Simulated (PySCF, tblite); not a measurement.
# C₄H₉BGeO: geometry, infrared bands and NMR shifts

What infrared bands and NMR shifts should C₄H₉BGeO (`COCBC#[C][GeH3]`) show?

The runs use tblite 0.8.0 and PySCF 2.14.0, with density-fitted response routines of our own; the level of theory stands in each step. All values are computed, except where a source is named. Atoms are numbered from 0 throughout.

### 1 The starting structure

16 atoms, charge 0, multiplicity 1; geometry from: force field or distance geometry start.

Bonds of the start (Å): C0–O1 1.38, O1–C2 1.40, C2–B3 1.61, B3–C4 1.56, C4–C5 1.20, C5–Ge6 1.91, C0–H7 1.11, C0–H8 1.10, C0–H9 1.12, C2–H10 1.10, C2–H11 1.11, B3–H12 1.18, Ge6–H13 1.57, Ge6–H14 1.55, Ge6–H15 1.54.

### 2 Optimising the geometry with GFN2-xTB

The job: settings as JSON, then the geometry in Å.

```
{"job": {"kind": "relax", "xc": "GFN2-xTB", "basis": "xTB"}, "charge": 0, "multiplicity": 1}
C     -2.846700     0.668300     0.317300
O     -2.103100    -0.477400     0.545200
C     -1.421400    -0.757400    -0.645700
B     -0.520300     0.530700    -0.975700
C      0.905900     0.469600    -0.347100
C      2.009900     0.409600     0.120400
Ge     3.747300     0.320700     0.901600
H     -3.412300     0.965500     1.223700
H     -2.147800     1.488600     0.083300
H     -3.525500     0.423800    -0.535400
H     -0.733700    -1.595300    -0.483400
H     -2.125900    -0.913600    -1.493900
H     -0.540300     0.860800    -2.110500
H      4.737100    -0.504900     0.010700
H      3.693400    -0.365400     2.288200
H      4.275600     1.753000     1.090100
```

The run is started by

```
> OMP_NUM_THREADS=1 python probes_run.py task.json out
```

This one command runs all jobs of the session in turn.

What it wrote:

```text
step      E/eV     max force
  0    -550.84045    3.046
  1    -550.97812    4.186
  2    -551.22173    1.601
  3    -551.34486    1.503
  4    -551.42415    1.128
  5    -551.45354    0.484
  6    -551.47583    0.454
  7    -551.50203    0.838
  8    -551.52322    0.664
  9    -551.53747    0.309
 10    -551.54845    0.277
 11    -551.55873    0.434
 12    -551.56659    0.358
 13    -551.57176    0.145
 14    -551.57557    0.134
 15    -551.57877    0.223
 16    -551.58121    0.194
 17    -551.58263    0.082
 18    -551.58341    0.064
 19    -551.58411    0.088
 20    -551.58484    0.094
 21    -551.58545    0.056
 22    -551.58587    0.051
 23    -551.58622    0.054
 24    -551.58660    0.081
 25    -551.58702    0.072
 26    -551.58742    0.049
 27    -551.58774    0.042
 28    -551.58808    0.063
 29    -551.58849    0.079
 30    -551.58894    0.059
 31    -551.58935    0.047
 32    -551.58972    0.049
 33    -551.59015    0.068
 34    -551.59071    0.076
 35    -551.59131    0.070
 36    -551.59181    0.058
 37    -551.59217    0.045
 38    -551.59249    0.048
 39    -551.59283    0.059
 40    -551.59311    0.052
 41    -551.59330    0.030
 42    -551.59341    0.026
 43    -551.59351    0.026
 44    -551.59361    0.032
 45    -551.59371    0.031
 46    -551.59381    0.042
 47    -551.59392    0.037
 48    -551.59401    0.021
 49    -551.59409    0.023
 50    -551.59417    0.026
 51    -551.59426    0.028
 52    -551.59436    0.029
 53    -551.59446    0.022
 54    -551.59455    0.027
 55    -551.59468    0.034
 56    -551.59488    0.053
 57    -551.59515    0.058
 58    -551.59539    0.039
 59    -551.59555    0.027
 60    -551.59568    0.030
 61    -551.59585    0.045
 62    -551.59610    0.060
 63    -551.59640    0.055
 64    -551.59668    0.038
 65    -551.59699    0.043
 66    -551.59746    0.087
 67    -551.59835    0.134
 68    -551.59989    0.166
 69    -551.60191    0.146
 70    -551.60460    0.135
 71    -551.60779    0.137
 72    -551.59994    0.344
 73    -551.61119    0.183
 74    -551.61296    0.155
 75    -551.61827    0.200
 76    -551.62257    0.197
 77    -551.62685    0.165
 78    -551.63079    0.148
 79    -551.63584    0.211
 80    -551.64005    0.157
 81    -551.64491    0.230
 82    -551.64283    0.418
 83    -551.65316    0.603
 84    -551.65999    0.233
 85    -551.66806    0.171
 86    -551.67671    0.327
 87    -551.68200    0.319
 88    -551.68423    0.282
 89    -551.69089    0.251
 90    -551.69901    0.332
 91    -551.70626    0.248
 92    -551.71465    0.190
 93    -551.71767    0.155
 94    -551.71999    0.202
 95    -551.72259    0.123
 96    -551.72515    0.144
 97    -551.72689    0.089
 98    -551.72771    0.057
 99    -551.72812    0.059
100    -551.72847    0.050
101    -551.72909    0.063
102    -551.72950    0.060
103    -551.72996    0.072
104    -551.73038    0.049
105    -551.73061    0.046
106    -551.73107    0.043
107    -551.73154    0.060
108    -551.73214    0.062
109    -551.73281    0.068
110    -551.73354    0.065
111    -551.73433    0.067
112    -551.73529    0.070
113    -551.73631    0.082
114    -551.73718    0.067
115    -551.73777    0.065
116    -551.73813    0.060
117    -551.73844    0.052
118    -551.73880    0.041
119    -551.73919    0.044
120    -551.73952    0.041
121    -551.73972    0.042
122    -551.73985    0.025
123    -551.73994    0.023
124    -551.74004    0.031
125    -551.74018    0.038
126    -551.74034    0.036
127    -551.74050    0.029
128    -551.74063    0.021
129    -551.74073    0.025
130    -551.74082    0.026
131    -551.74090    0.028
132    -551.74099    0.028
133    -551.74108    0.018
134    -551.74117    0.023
135    -551.74125    0.030
136    -551.74133    0.030
137    -551.74139    0.021
138    -551.74143    0.013
139    -551.74146    0.013
140    -551.74147    0.010
141    -551.74148    0.006
```

Relaxation path: (not every step is listed)

```csv
step,energy from step 0 (eV),largest force (eV/Å)
0,0.0000,3.0463
1,-0.1377,4.1859
2,-0.3813,1.6011
3,-0.5044,1.5028
4,-0.5837,1.1281
5,-0.6131,0.4836
6,-0.6354,0.4537
7,-0.6616,0.8381
8,-0.6828,0.6642
20,-0.7444,0.0942
32,-0.7493,0.0491
44,-0.7532,0.0319
56,-0.7544,0.0533
68,-0.7594,0.1663
80,-0.7996,0.1574
92,-0.8742,0.1901
104,-0.8899,0.0491
116,-0.8977,0.0596
128,-0.9002,0.0214
136,-0.9009,0.0296
137,-0.9009,0.0205
138,-0.9010,0.0132
139,-0.9010,0.0128
140,-0.9010,0.0103
141,-0.9010,0.0058
```

Distances of close pairs at the start and the end, largest changes first:

```
   bond  before (Å)  after (Å)  change (Å)
Ge6–H13       1.567      1.491      -0.076
  B3–C4       1.560      1.498      -0.062
Ge6–H14       1.548      1.491      -0.057
Ge6–H15       1.538      1.492      -0.046
  O1–C2       1.400      1.423      +0.023
  C2–B3       1.606      1.585      -0.021
  C0–H7       1.109      1.089      -0.020
  C0–H9       1.117      1.100      -0.017
```

The final coordinates are the input of the step that follows.

### 3 Infrared spectrum with GFN2-xTB

The job: settings as JSON, then the geometry in Å.

```
{"job": {"kind": "ir", "xc": "GFN2-xTB", "basis": "xTB"}, "charge": 0, "multiplicity": 1}
C     -1.997125     0.631963     0.819540
O     -1.925987    -0.662324     0.288764
C     -1.713743    -0.685505    -1.118535
B     -0.299383    -0.257224    -1.691336
C      0.852479     0.067898    -0.790711
C      1.782543     0.310602    -0.044666
Ge     3.206371     0.683936     1.141565
H     -2.161017     0.520361     1.889875
H     -1.069755     1.191558     0.648918
H     -2.833404     1.195592     0.381473
H     -1.878622    -1.733454    -1.401521
H     -2.521635    -0.116821    -1.613277
H     -0.167420    -0.233276    -2.854970
H      4.454202     0.048045     0.629434
H      2.877968     0.151404     2.494767
H      3.386930     2.163672     1.209269
```

What it wrote:

```text
mode    cm-1     km/mol
  1     -20.1      0.03
  2      46.4      0.48
  3      58.6      2.27
  4     129.2      3.99
  5     154.1      1.38
  6     163.6      1.10
  7     207.3      2.76
  8     296.0      1.07
  9     306.2      4.97
 10     363.6      4.42
 11     414.8      7.69
 12     542.1    107.81
 13     546.9    100.84
 14     570.6     27.49
 15     611.0     28.63
 16     769.8    481.06
 17     775.4    141.42
 18     794.4     31.27
 19     839.1    109.89
 20     842.2    104.88
 21     939.6      1.42
 22     977.0     20.73
 23    1108.8     32.46
 24    1132.6     25.68
 25    1139.0     13.07
 26    1172.7    171.83
 27    1244.5     20.55
 28    1297.9     14.47
 29    1407.9      0.56
 30    1419.1     12.61
 31    1471.6      3.91
 32    1491.5      1.57
 33    2017.1    170.88
 34    2088.5    420.66
 35    2092.9    423.62
 36    2198.0      7.87
 37    2632.0    126.83
 38    2803.6     65.52
 39    2874.9     73.79
 40    2909.6     15.18
 41    2921.3     52.08
 42    3025.0     20.66
```

The strongest bands and the atoms that carry them (share of the mass-weighted mode):

```
cm⁻¹  km/mol                                 atoms
 770   481.1          H15 32 %, H13 30 %, H14 30 %
 775   141.4  B3 29 %, C2 21 %, H12 21 %, H10 14 %
 839   109.9          H15 52 %, H13 30 %, H14 17 %
1173   171.8                      B3 60 %, C2 11 %
2017   170.9          H15 39 %, H13 32 %, H14 29 %
2088   420.7                    H15 59 %, H13 30 %
2093   423.6                    H14 60 %, H13 37 %
2632   126.8                              H12 92 %
```

### 4 NMR shieldings: PBE0/pcSseg-1

Same as in step 3 but for these lines:

```diff
@@ -1,2 +1,2 @@
-{"job": {"kind": "ir", "xc": "GFN2-xTB", "basis": "xTB"}, "charge": 0, "multiplicity": 1}
+{"job": {"kind": "nmr", "xc": "PBE0", "basis": "pcSseg-1"}, "charge": 0, "multiplicity": 1}
 C     -1.997125     0.631963     0.819540
```

Level: GIAO PBE0/pcSseg-1 NMR shielding, non-relativistic, gas phase.

What it wrote:

```text
coarse grid: 60744 points
cycle   1  E = -2333.8868421464  dE =  1.818e-02  |g| = 1.027e+00  |ddm| = 3.809e+00
cycle   2  E = -2333.7972614454  dE =  8.958e-02  |g| = 1.198e+00  |ddm| = 1.679e+00
cycle   3  E = -2333.9893834136  dE = -1.921e-01  |g| = 2.100e-01  |ddm| = 1.143e+00
cycle   4  E = -2333.9958914320  dE = -6.508e-03  |g| = 1.068e-01  |ddm| = 1.957e-01
cycle   5  E = -2333.9981049089  dE = -2.213e-03  |g| = 4.106e-02  |ddm| = 9.123e-02
cycle   6  E = -2333.9984925252  dE = -3.876e-04  |g| = 5.633e-03  |ddm| = 3.058e-02
cycle   7  E = -2333.9984975513  dE = -5.026e-06  |g| = 8.285e-04  |ddm| = 4.373e-03
final grid: 128640 points
cycle   8  E = -2333.9984773571  dE =  4.783e-08  |g| = 9.996e-04  |ddm| = 2.509e-03
cycle   9  E = -2333.9984768191  dE =  5.380e-07  |g| = 1.712e-03  |ddm| = 2.373e-03
cycle  10  E = -2333.9984776056  dE = -7.865e-07  |g| = 4.274e-04  |ddm| = 1.503e-03
cycle  11  E = -2333.9984776509  dE = -4.535e-08  |g| = 3.416e-05  |ddm| = 3.152e-04
cycle  12  E = -2333.9984776512  dE = -3.101e-10  |g| = 6.162e-06  |ddm| = 3.646e-05
converged SCF energy = -2333.9984776512

GIAO shielding tensors (ppm)
atom      isotropic    diamagn.    paramagn.     s11        s22        s33       span
  0 C      125.539     247.640    -122.101     95.593    100.570    180.454     84.861
  1 O      326.183     396.445     -70.261    293.513    323.102    361.935     68.422
  2 C      103.811     247.588    -143.777     74.611     91.517    145.305     70.694
  3 B       28.588     195.146    -166.559    -53.959     14.518    125.205    179.164
  4 C       60.351     258.346    -197.995    -53.201    -44.887    279.140    332.341
  5 C       33.457     276.393    -242.935    -32.318      8.406    124.283    156.601
  6 Ge    1615.019    2754.518   -1139.499   1574.688   1601.041   1669.329     94.641
  7 H       27.865      30.627      -2.762     24.898     25.147     33.549      8.651
  8 H       27.631      33.603      -5.971     22.362     28.740     31.792      9.429
  9 H       28.742      30.023      -1.281     24.879     26.964     34.383      9.504
 10 H       27.396      28.693      -1.298     23.433     25.820     32.933      9.500
 11 H       27.773      28.927      -1.154     23.719     26.406     33.193      9.474
 12 H       24.987      29.679      -4.693     21.026     26.683     27.252      6.226
 13 H       27.603      27.429       0.174     20.859     22.526     39.425     18.566
 14 H       27.548      28.599      -1.051     20.532     22.996     39.116     18.583
 15 H       27.610      27.864      -0.254     21.073     22.764     38.993     17.920
```

Run time: 70 s. Hardware: 1 thread of Arm Neoverse N1, shared host; peak memory 0.98 GiB.

Shifts follow as δ = σ(reference) − σ, with reference shieldings (ppm) from runs at the same level and on the same kind of geometry: 1H TMS 31.72, 13C TMS 186.9, 17O H2O 336.1, 11B BF3·OEt2 100.1, 73Ge GeMe4 1331. The references are single molecules in the gas phase, so shifts against H2O, NH3, PH3, H3PO4 or CFCl3 are not on the usual liquid scales and can be off by tens of ppm. Atoms listed in one row are averaged.

```csv
atoms,environment,σ (ppm),δ (ppm)
C5,alkyne carbon,33.5,153.5
C4,alkyne carbon,60.4,126.6
C2,sp3 CH2 bonded to B and O,103.8,83.1
C0,methyl carbon bonded to O,125.5,61.4
H12,hydrogen on a boron bonded to 2 C,24.99,6.73
"H10, H11",hydrogen on an sp3 CH2 bonded to B and O,27.58,4.13
"H13, H14, H15",hydrogen on a germanium bonded to C,27.59,4.13
"H7, H8, H9",hydrogen on a methyl carbon bonded to O,28.08,3.64
O1,ether oxygen,326.2,9.9
B3,"boron bonded to 2 C, H",28.6,71.5
Ge6,"germanium bonded to C, 3 H",1615,-284
```

Charges from the same density, by scheme (e):

```csv
atoms,Mulliken,IAO,Hirshfeld,ESP fit
C0,-0.03,-0.20,-0.05,-0.20
O1,-0.51,-0.39,-0.15,-0.30
C2,-0.13,-0.19,-0.06,-0.15
B3,0.29,0.12,0.17,0.50
C4,-0.26,-0.12,-0.10,-0.29
C5,-0.29,-0.26,-0.12,-0.11
Ge6,0.37,0.54,0.34,0.33
```

Mayer bond orders: C0–O1 0.94, O1–C2 0.90, C2–B3 0.99, B3–C4 1.11, C4–C5 2.62, C5–Ge6 0.79.

The fields below are evaluated on a grid from the run's orbitals.

Frontier orbitals at PBE0/pcSseg-1, with the share of their density that lies nearest to each atom:

| orbital | energy (eV) | lies on |
| --- | --- | --- |
| HOMO | -6.94 | O1 54 %; B3 7 %; C2, C5 about 6 % each |
| LUMO | -2.19 | B3 40 %; C5 25 %; C4 10 % |

ELF in a plane through or near 6 of the atoms.

Ten even steps from '0' (0.00) to '9' (0.99):
```
0000000000000000000000000000
0000000000000000000000000000
0000000000000000000000000000
0000000000000002650000000000
0000000000000017992000000000
0000000000000015984210000000
0000001110000146647630000000
0000013320000299337410000000
0000132112331046452000000000
0000224537776300021110000000
0002442629258630346996000000
0007996248253184977998100000
0008999226782575484773000000
0003896003565741540000000000
0000131001332159970000000000
0000000000000069991000000000
0000000000000048970000000000
0000000000000000000000000000
0000000000000000000000000000
0000000000000000000000000000
```
The map spans 13.9 Å across and 10.4 Å up, centred on the molecule. Atoms in the plane (x, y in Å): C0 (1.6, 1.5), B3 (0.9, -1.5), C4 (-0.5, -1.0), C5 (-1.7, -0.6), Ge6 (-3.4, 0.1), H11 (2.9, -0.7).

On the surface of density 0.002 e/bohr³ the electrostatic potential runs from -1.62 V near O1 to 1.30 V near B3.

### 5 What came out

| quantity | value |
| --- | --- |
| strongest single infrared mode (GFN2-xTB) | 770 cm⁻¹, 481 km/mol |
| zero-point energy (GFN2-xTB) | 69.8 kcal/mol |
| 13C shifts against TMS (PBE0/pcSseg-1) | 153.5, 126.6, 83.1, 61.4 ppm |
| 1H shifts against TMS (PBE0/pcSseg-1, means over atoms taken as alike) | 6.73, 4.13, 4.13, 3.64 ppm |
| 17O shifts against H2O (PBE0/pcSseg-1) | 9.9 ppm |
| 11B shifts against BF3·OEt2 (PBE0/pcSseg-1) | 71.5 ppm |
| 73Ge shifts against GeMe4 (PBE0/pcSseg-1) | -284 ppm |
| surface potential, least and greatest | -1.62 V and 1.30 V |

What this shows: Relaxing lowered the energy by 0.901 eV in 141 steps; the close pair that moved most is Ge6–H13, from 1.567 to 1.491 Å. The lowest mode is imaginary (20i cm⁻¹), so the xTB geometry is not a minimum. The strongest single mode, at 770 cm⁻¹, has its largest shares on H15, H13 and H14 (the list is cut at 3 atoms). Unscaled tight-binding wavenumbers are off by several per cent, some by more. Its intensities can rank the bands wrongly. At PBE0/pcSseg-1: The widest tensor belongs to C4: span 332 ppm, with a paramagnetic part of -198 ppm. At PBE0/pcSseg-1, counted by nearest atom on the grid, the HOMO lies on O1 54 %; B3 7 %, the LUMO on B3 40 %; C5 25 %. Spin-orbit coupling is left out, which matters for shieldings and couplings at and beside the heavy atoms.
